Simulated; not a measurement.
Write a Python script for the program's Python interface that makes energies of removing a hydrogen of CH6BBrSi, SMILES B[SiH](C)Br. Settings (for the species named): MP2, def2-TZVP basis, multiplicity 1.

Input file `ch6bbrsi.xyz`:
```text
10

B    -0.85370    1.42020   -0.39800
Si    0.08260   -0.18590   -0.67310
C     0.67170   -0.80880    0.95990
Br   -1.19290   -1.71660   -1.60750
H    -1.37720    2.01300   -1.35420
H    -1.03040    1.92570    0.67530
H     1.25690    0.07050   -1.55720
H    -0.11940   -0.98360    1.63850
H     1.27290   -1.73590    0.86290
H     1.37260   -0.04970    1.45620
```

Script `bde.py`:
```python
import dft as az


def energy_of(molecule, charge=0, unpaired=0):
    calc = (
        molecule.calculation()
        .basis(gaussian="def2-TZVP")
        .correlation("MP2")
    )
    if charge:
        calc = calc.charge(charge)
    if unpaired:
        calc = calc.spin("collinear", total=unpaired)
    report = calc.run().report
    if report["published_state_doubts"]:
        print("  doubts:", report["published_state_doubts"])
    return report["free_energy_ev"]

def without(molecule, index):
    rest = az.Crystal.molecule()
    for i, site in enumerate(molecule.cartesian_sites):
        if i != index:
            rest = rest.atom(site.symbol, site.position_ang)
    return rest

mol = az.Crystal.molecule_from_extxyz("ch6bbrsi.xyz")

whole = energy_of(mol, 0)
hydrogen = energy_of(az.Crystal.molecule().atom("H", (0, 0, 0)), 0, 1)
print(f"E(molecule) = {whole:.5f} eV, E(H) = {hydrogen:.5f} eV")
for index in [5, 6, 9]:
    radical = energy_of(without(mol, index), 0, 1)
    print(f"H{index}: homolysis {23.060548 * (radical + hydrogen - whole):.1f} kcal/mol")
```

`python bde.py` gives:
```text
E(molecule) = -79677.64093 eV, E(H) = -13.60052 eV
H5: homolysis 102.7 kcal/mol
H6: homolysis 85.9 kcal/mol
H9: homolysis 110.7 kcal/mol
```

Total energies depend on the basis set; only differences at equal settings carry meaning. The geometry is a force-field or estimated start, not a minimum of this method, and the basis set is short of its limit. All parts are taken at fixed geometry, without zero-point energy. The spin-orbit lowering of heavy atoms is left out. Finished in 46 s on 1 thread of Arm Neoverse V2, with other jobs on the host, peak memory 0.55 GiB.
